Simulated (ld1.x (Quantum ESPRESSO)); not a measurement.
# An RRKJ potential for Cu, from input to tests, part 2 of 2

Aim: build the potential from the settings below, then test how well it stands in for the atom: other configurations, scattering, ghost states and the plane-wave cutoff that it needs.

ld1.x (Quantum ESPRESSO) 7.5; PBE, scalar-relativistic. The steps go on from the part before.

## (3) Configuration tests

File Cu.test.in:

```
 &input
   title='Cu', zed=29., rel=1, dft='PBE', iswitch=2,
   config='[Ar] 3d10 4s0.75 4p0.25'
 /
 &test
   file_pseudo='Cu.UPF', nconf=8,
   configts(1)='3d10 4s0.75 4p0.25',
   configts(2)='3d10 4s1 4p0',
   configts(3)='3d10 4s0 4p0',
   configts(4)='3d9 4s0 4p0',
   configts(5)='3d9 4s1 4p0',
   configts(6)='3d9 4s1 4p1',
   configts(7)='3d8 4s0 4p0',
   configts(8)='3d7 4s0 4p0'
 /
```

Command:

```sh
$ ld1.x < Cu.test.in > Cu.test.out
```

Cu.test.out, the pseudopotential blocks, each with the warnings that came before it:

```text
     Warning: n=3, l=2 expected 0 nodes, found 1
     ---------------------- Testing the pseudopotential ----------------------

     Cu
     scalar relativistic calculation

     atomic number is 29.00   valence charge is 11.00
     dft =PBE   lsd =0 sic =0 latt =0  beta=0.20 tr2=1.0E-14
     mesh =1199 r(mesh) = 100.25372 xmin = -7.00 dx = 0.01250

     n l     nl             e AE (Ry)        e PS (Ry)    De AE-PS (Ry)
     3 2     3D   1(10.00)       -0.41436       -0.41436        0.00000
     1 0     4S   1( 0.75)       -0.37040       -0.37040        0.00000
     2 1     4P   1( 0.25)       -0.07512       -0.07512        0.00000

     eps = 1.8E-15  iter = 17

     Etot =   -3309.628883 Ry,   -1654.814441 Ha,  -45029.794933 eV
     Etotps =  -117.691463 Ry,     -58.845732 Ha,   -1601.273931 eV

     Ekin =     151.789575 Ry,      75.894788 Ha,    2065.202377 eV
     Encl =    -175.860827 Ry,     -87.930413 Ha,   -2392.708440 eV
     Ehrt =      97.768564 Ry,      48.884282 Ha,    1330.209082 eV
     Ecxc =     -40.618718 Ry,     -20.309359 Ha,    -552.645810 eV
     (Ecc =     -17.849460 Ry,      -8.924730 Ha,    -242.854281 eV)
     Epseu=    -150.770058 Ry,     -75.385029 Ha,   -2051.331140 eV

     ---------------------- End of pseudopotential test ----------------------

     ---------------------- Testing the pseudopotential ----------------------

     Cu
     scalar relativistic calculation

     atomic number is 29.00   valence charge is 11.00
     dft =PBE   lsd =0 sic =0 latt =0  beta=0.20 tr2=1.0E-14
     mesh =1199 r(mesh) = 100.25372 xmin = -7.00 dx = 0.01250

     n l     nl             e AE (Ry)        e PS (Ry)    De AE-PS (Ry)
     3 2     3D   1(10.00)       -0.37027       -0.37082        0.00055
     1 0     4S   1( 1.00)       -0.33878       -0.33839       -0.00039
     2 1     4P   1( 0.00)       -0.05121       -0.05112       -0.00008

     eps = 5.3E-15  iter = 16

     Etot =   -3309.701531 Ry,   -1654.850765 Ha,  -45030.783357 eV
     Etotps =  -117.764086 Ry,     -58.882043 Ha,   -1602.262017 eV
     dEtot_ae =      -0.072648 Ry
     dEtot_ps =      -0.072623 Ry,   Delta E=      -0.000025 Ry

     Ekin =     151.522777 Ry,      75.761388 Ha,    2061.572400 eV
     Encl =    -176.388633 Ry,     -88.194316 Ha,   -2399.889605 eV
     Ehrt =      98.247870 Ry,      49.123935 Ha,    1336.730366 eV
     Ecxc =     -40.643146 Ry,     -20.321573 Ha,    -552.978168 eV
     (Ecc =     -17.849460 Ry,      -8.924730 Ha,    -242.854281 eV)
     Epseu=    -150.502954 Ry,     -75.251477 Ha,   -2047.697011 eV

     ---------------------- End of pseudopotential test ----------------------

     ---------------------- Testing the pseudopotential ----------------------

     Cu
     scalar relativistic calculation

     atomic number is 29.00   valence charge is 11.00
     dft =PBE   lsd =0 sic =0 latt =0  beta=0.20 tr2=1.0E-14
     mesh =1199 r(mesh) = 100.25372 xmin = -7.00 dx = 0.01250

     n l     nl             e AE (Ry)        e PS (Ry)    De AE-PS (Ry)
     3 2     3D   1(10.00)       -1.00387       -0.99934       -0.00453
     1 0     4S   1( 0.00)       -0.87409       -0.87679        0.00271
     2 1     4P   1( 0.00)       -0.48142       -0.48351        0.00209

     eps = 8.2E-15  iter = 13

     Etot =   -3309.102669 Ry,   -1654.551334 Ha,  -45022.635421 eV
     Etotps =  -117.164120 Ry,     -58.582060 Ha,   -1594.099065 eV
     dEtot_ae =       0.526214 Ry
     dEtot_ps =       0.527343 Ry,   Delta E=      -0.001129 Ry

     Ekin =     152.955758 Ry,      76.477879 Ha,    2081.069108 eV
     Encl =    -169.122752 Ry,     -84.561376 Ha,   -2301.032267 eV
     Ehrt =      91.594837 Ry,      45.797419 Ha,    1246.211250 eV
     Ecxc =     -40.384696 Ry,     -20.192348 Ha,    -549.461784 eV
     (Ecc =     -17.849460 Ry,      -8.924730 Ha,    -242.854281 eV)
     Epseu=    -152.207268 Ry,     -76.103634 Ha,   -2070.885373 eV

     ---------------------- End of pseudopotential test ----------------------

     ---------------------- Testing the pseudopotential ----------------------

     Cu
     scalar relativistic calculation

     atomic number is 29.00   valence charge is 11.00
     dft =PBE   lsd =0 sic =0 latt =0  beta=0.20 tr2=1.0E-14
     mesh =1199 r(mesh) = 100.25372 xmin = -7.00 dx = 0.01250

     n l     nl             e AE (Ry)        e PS (Ry)    De AE-PS (Ry)
     3 2     3D   1( 9.00)       -2.17762       -2.23098        0.05335  !
     1 0     4S   1( 0.00)       -1.64243       -1.63686       -0.00557  !
     2 1     4P   1( 0.00)       -1.12816       -1.12999        0.00183

     eps = 9.8E-15  iter = 16

     Etot =   -3307.534761 Ry,   -1653.767381 Ha,  -45001.302955 eV
     Etotps =  -115.576418 Ry,     -57.788209 Ha,   -1572.497278 eV
     dEtot_ae =       2.094122 Ry
     dEtot_ps =       2.115045 Ry,   Delta E=      -0.020923 Ry

     Ekin =     148.276286 Ry,      74.138143 Ha,    2017.401646 eV
     Encl =    -156.653974 Ry,     -78.326987 Ha,   -2131.385902 eV
     Ehrt =      79.685118 Ry,      39.842559 Ha,    1084.171258 eV
     Ecxc =     -39.178010 Ry,     -19.589005 Ha,    -533.043983 eV
     (Ecc =     -17.849460 Ry,      -8.924730 Ha,    -242.854281 eV)
     Epseu=    -147.705837 Ry,     -73.852919 Ha,   -2009.640297 eV

     ---------------------- End of pseudopotential test ----------------------

     ---------------------- Testing the pseudopotential ----------------------

     Cu
     scalar relativistic calculation

     atomic number is 29.00   valence charge is 11.00
     dft =PBE   lsd =0 sic =0 latt =0  beta=0.20 tr2=1.0E-14
     mesh =1199 r(mesh) = 100.25372 xmin = -7.00 dx = 0.01250

     n l     nl             e AE (Ry)        e PS (Ry)    De AE-PS (Ry)
     3 2     3D   1( 9.00)       -1.38593       -1.44582        0.05989  !
     1 0     4S   1( 1.00)       -0.99920       -0.99600       -0.00320
     2 1     4P   1( 0.00)       -0.56486       -0.56424       -0.00062

     eps = 3.3E-16  iter = 12

     Etot =   -3308.850568 Ry,   -1654.425284 Ha,  -45019.205425 eV
     Etotps =  -116.888451 Ry,     -58.444225 Ha,   -1590.348392 eV
     dEtot_ae =       0.778314 Ry
     dEtot_ps =       0.803012 Ry,   Delta E=      -0.024698 Ry

     Ekin =     147.351118 Ry,      73.675559 Ha,    2004.814092 eV
     Encl =    -165.480672 Ry,     -82.740336 Ha,   -2251.479243 eV
     Ehrt =      87.191849 Ry,      43.595925 Ha,    1186.305542 eV
     Ecxc =     -39.568440 Ry,     -19.784220 Ha,    -538.356057 eV
     (Ecc =     -17.849460 Ry,      -8.924730 Ha,    -242.854281 eV)
     Epseu=    -146.382305 Ry,     -73.191153 Ha,   -1991.632726 eV

     ---------------------- End of pseudopotential test ----------------------

     ---------------------- Testing the pseudopotential ----------------------

     Cu
     scalar relativistic calculation

     atomic number is 29.00   valence charge is 11.00
     dft =PBE   lsd =0 sic =0 latt =0  beta=0.20 tr2=1.0E-14
     mesh =1199 r(mesh) = 100.25372 xmin = -7.00 dx = 0.01250

     n l     nl             e AE (Ry)        e PS (Ry)    De AE-PS (Ry)
     3 2     3D   1( 9.00)       -0.85163       -0.91105        0.05943  !
     1 0     4S   1( 1.00)       -0.52491       -0.52186       -0.00305
     2 1     4P   1( 1.00)       -0.15499       -0.15413       -0.00086

     eps = 1.7E-15  iter = 20

     Etot =   -3309.200967 Ry,   -1654.600483 Ha,  -45023.972836 eV
     Etotps =  -117.237775 Ry,     -58.618888 Ha,   -1595.101195 eV
     dEtot_ae =       0.427916 Ry
     dEtot_ps =       0.453688 Ry,   Delta E=      -0.025772 Ry

     Ekin =     147.235072 Ry,      73.617536 Ha,    2003.235202 eV
     Encl =    -171.454881 Ry,     -85.727441 Ha,   -2332.762502 eV
     Ehrt =      92.762425 Ry,      46.381213 Ha,    1262.097089 eV
     Ecxc =     -39.837751 Ry,     -19.918876 Ha,    -542.020216 eV
     (Ecc =     -17.849460 Ry,      -8.924730 Ha,    -242.854281 eV)
     Epseu=    -145.942640 Ry,     -72.971320 Ha,   -1985.650767 eV

     ---------------------- End of pseudopotential test ----------------------

     ---------------------- Testing the pseudopotential ----------------------

     Cu
     scalar relativistic calculation

     atomic number is 29.00   valence charge is 11.00
     dft =PBE   lsd =0 sic =0 latt =0  beta=0.20 tr2=1.0E-14
     mesh =1199 r(mesh) = 100.25372 xmin = -7.00 dx = 0.01250

     n l     nl             e AE (Ry)        e PS (Ry)    De AE-PS (Ry)
     3 2     3D   1( 8.00)       -3.59499       -3.75177        0.15678  !
     1 0     4S   1( 0.00)       -2.53770       -2.51173       -0.02597  !
     2 1     4P   1( 0.00)       -1.91536       -1.92839        0.01303  !

     eps = 7.3E-15  iter = 12

     Etot =   -3304.666857 Ry,   -1652.333428 Ha,  -44962.283127 eV
     Etotps =  -112.605958 Ry,     -56.302979 Ha,   -1532.082102 eV
     dEtot_ae =       4.962026 Ry
     dEtot_ps =       5.085506 Ry,   Delta E=      -0.123479 Ry

     Ekin =     140.423770 Ry,      70.211885 Ha,    1910.562718 eV
     Encl =    -142.154057 Ry,     -71.077029 Ha,   -1934.104481 eV
     Ehrt =      66.499678 Ry,      33.249839 Ha,     904.774211 eV
     Ecxc =     -37.528220 Ry,     -18.764110 Ha,    -510.597449 eV
     (Ecc =     -17.849460 Ry,      -8.924730 Ha,    -242.854281 eV)
     Epseu=    -139.847127 Ry,     -69.923564 Ha,   -1902.717101 eV

     ---------------------- End of pseudopotential test ----------------------

     Warning: n=1, l=0 expected 0 nodes, found 1
     ---------------------- Testing the pseudopotential ----------------------

     Cu
     scalar relativistic calculation

     atomic number is 29.00   valence charge is 11.00
     dft =PBE   lsd =0 sic =0 latt =0  beta=0.20 tr2=1.0E-14
     mesh =1199 r(mesh) = 100.25372 xmin = -7.00 dx = 0.01250

     n l     nl             e AE (Ry)        e PS (Ry)    De AE-PS (Ry)
     3 2     3D   1( 7.00)       -5.21378       -5.49229        0.27851  !
     1 0     4S   1( 0.00)       -3.53893       -3.71547        0.17655  !
     2 1     4P   1( 0.00)       -2.81949       -2.86300        0.04351  !

     eps = 6.4E-15  iter = 10

     Etot =   -3300.278327 Ry,   -1650.139164 Ha,  -44902.574139 eV
     Etotps =  -107.999835 Ry,     -53.999918 Ha,   -1469.412619 eV
     dEtot_ae =       9.350556 Ry
     dEtot_ps =       9.691628 Ry,   Delta E=      -0.341072 Ry

     Ekin =     129.714541 Ry,      64.857271 Ha,    1764.856241 eV
     Encl =    -126.331785 Ry,     -63.165892 Ha,   -1718.831498 eV
     Ehrt =      53.161393 Ry,      26.580696 Ha,     723.297595 eV
     Ecxc =     -35.543805 Ry,     -17.771903 Ha,    -483.598104 eV
     (Ecc =     -17.849460 Ry,      -8.924730 Ha,    -242.854281 eV)
     Epseu=    -129.000179 Ry,     -64.500090 Ha,   -1755.136853 eV

     ---------------------- End of pseudopotential test ----------------------
```

The tests as a table, with energies relative to 3d10 4s0.75 4p0.25. A star marks tests that logged a warning. The frozen-core shift comes from a second all-electron run, not shown, with the core orbitals held at their reference shape; it is that run's ΔE less the relaxed one.

| valence configuration | charge | ΔE all-electron (eV) | error AE − PS (meV) | frozen-core shift (meV) |
| --- | --- | --- | --- | --- |
| 3d10 4s1 4p0 | 0 | -0.988 | -0.3 | -0.1 |
| 3d10 4s0 4p0 | +1 | 7.160 | -15 | +4.2 |
| 3d9 4s0 4p0 | +2 | 28.492 | -285 | +55 |
| 3d9 4s1 4p0 | +1 | 10.590 | -336 | +53 |
| 3d9 4s1 4p1 | 0 | 5.822 | -351 | +58 |
| 3d8 4s0 4p0 | +3 | 67.512 | -1680 | +472 |
| 3d7 4s0 4p0 * | +4 | 127.221 | -4641 | +1716 |

## (4) Logarithmic derivatives

Taken from the files of the generation run. The phase is arctan(r·u′/u) with u = r·R, unwrapped, with energies in Ry. A pole is an energy at which the radial function vanishes at the test radius. The pseudo phase is shifted by a multiple of π to meet the all-electron one at the reference energy. Levels narrower than the energy grid can be missing from the poles. The last column is the largest difference on the grid between −1 and +1 Ry.

| channel | radius (bohr) | reference (Ry) | poles AE | poles PS | window around the reference with phases within 0.05 rad (Ry) | largest difference near zero (rad) |
| --- | --- | --- | --- | --- | --- | --- |
| s | 2.90 | -0.37 | 0.65 | 0.70 | below 1.9 | 0.013 |
| p | 2.90 | -0.08 | 1.56 | 1.51 | below 2.8 | 0.005 |
| d | 2.90 | -0.41 | -0.35, 3.24 | -0.35, 4.06 | below 0.5 | 0.146 |

Phases (rad) along the scan:

| E (Ry) | d AE | d PS | p AE | p PS |
| --- | --- | --- | --- | --- |
| -2.00 | 1.341 | 1.342 | 1.305 | 1.305 |
| -1.52 | 1.310 | 1.312 | 1.258 | 1.258 |
| -1.04 | 1.258 | 1.261 | 1.177 | 1.176 |
| -0.56 | 0.996 | 1.006 | 0.998 | 0.998 |
| -0.08 | -1.859 | -1.847 | 0.374 | 0.374 |
| 0.40 | -2.042 | -2.006 | -0.957 | -0.961 |
| 0.88 | -2.416 | -2.270 | -1.382 | -1.387 |
| 1.36 | -3.524 | -3.013 | -1.531 | -1.539 |
| 1.84 | -4.294 | -4.017 | -1.618 | -1.631 |
| 2.32 | -4.534 | -4.395 | -1.689 | -1.713 |
| 2.80 | -4.646 | -4.548 | -1.770 | -1.822 |
| 3.28 | -4.717 | -4.630 | -1.896 | -2.053 |
| 3.76 | -4.776 | -4.685 | -2.193 | -2.983 |
| 4.24 | -4.836 | -4.728 | -3.242 | -4.187 |
| 4.72 | -4.918 | -4.765 | -4.182 | -4.473 |

## (5) Plane-wave convergence, by spherical Bessel functions

A separate test, outside the generator: the pseudo-atom's Hamiltonian at the reference potential is diagonalised in spherical Bessel functions j_l(qr) that vanish at 20 bohr, with q² up to the cutoff.

All-electron valence levels (Ry): 4s -0.3704, 3d -0.4144, 4p -0.0751. The lowest levels of each channel (Ry) by cutoff; the last column sums, over occupied levels, occupation times the distance from the level at 400 Ry. A positive value at high cutoff is not a bound level.

```csv
cutoff (Ry),s #1,s #2,d #1,p #1,f #1,Σ f·Δε (mRy)
8,-2.2121,-0.3556,0.0396,-0.0747,0.0900,4550.9
21,-3.3925,-0.3673,0.0395,-0.0750,0.0900,4542.0
45,-4.2182,-0.3704,0.0394,-0.0750,0.0900,4538.7
90,-4.2323,-0.3704,-0.1166,-0.0750,0.0900,2977.9
160,-4.2326,-0.3704,-0.4139,-0.0750,0.0900,5.3
230,-4.2326,-0.3704,-0.4144,-0.0750,0.0900,0.6
300,-4.2326,-0.3704,-0.4144,-0.0750,0.0900,0.2
400,-4.2326,-0.3704,-0.4144,-0.0750,0.0900,0.0
```

The sum stays within 10 mRy from 160 Ry and within 1 mRy from 230 Ry. The sum leaves out empty levels, which can need more. Ghost test: ghost state, bound below the all-electron valence or empty levels of the same l: s at -57.6 eV.

## (6) Summary of results

What follows sums up all 2 parts.

```
                                                quantity                                                       value
               cutoffs for 10 and 1 mRy, occupied levels                                           160 Ry and 230 Ry
                                            bound ghosts                                              s at -57.59 eV
                            largest test error (AE − PS)  -4641 meV, for 3d7 4s0 4p0 (one of 2 tests with a warning)
largest phase difference near zero energy, channels read                                                   0.146 rad
```

In words: It has a bound ghost (s), a state that the atom doesn't have, and that rules the file out. By total energies transferability is poor: the largest error is 4641 meV on 127.2 eV, for 3d7 4s0 4p0. That test lies far up in energy; among those under 40 eV, nearer to bonding, the largest error is 351 meV. By its cutoff, 160 Ry for the looser tolerance, it is very hard. The slowest occupied level is 3d: taken alone it needs 160 Ry to come within 1 mRy, against 35 Ry for 4s. Of the channels read, d scatters worst near zero energy, by up to 0.15 rad. All of this concerns the isolated atom, not yet a solid.

Cost: the run behind this took 1.8 s on one thread of Arm Neoverse V2. The machine was shared with other jobs.
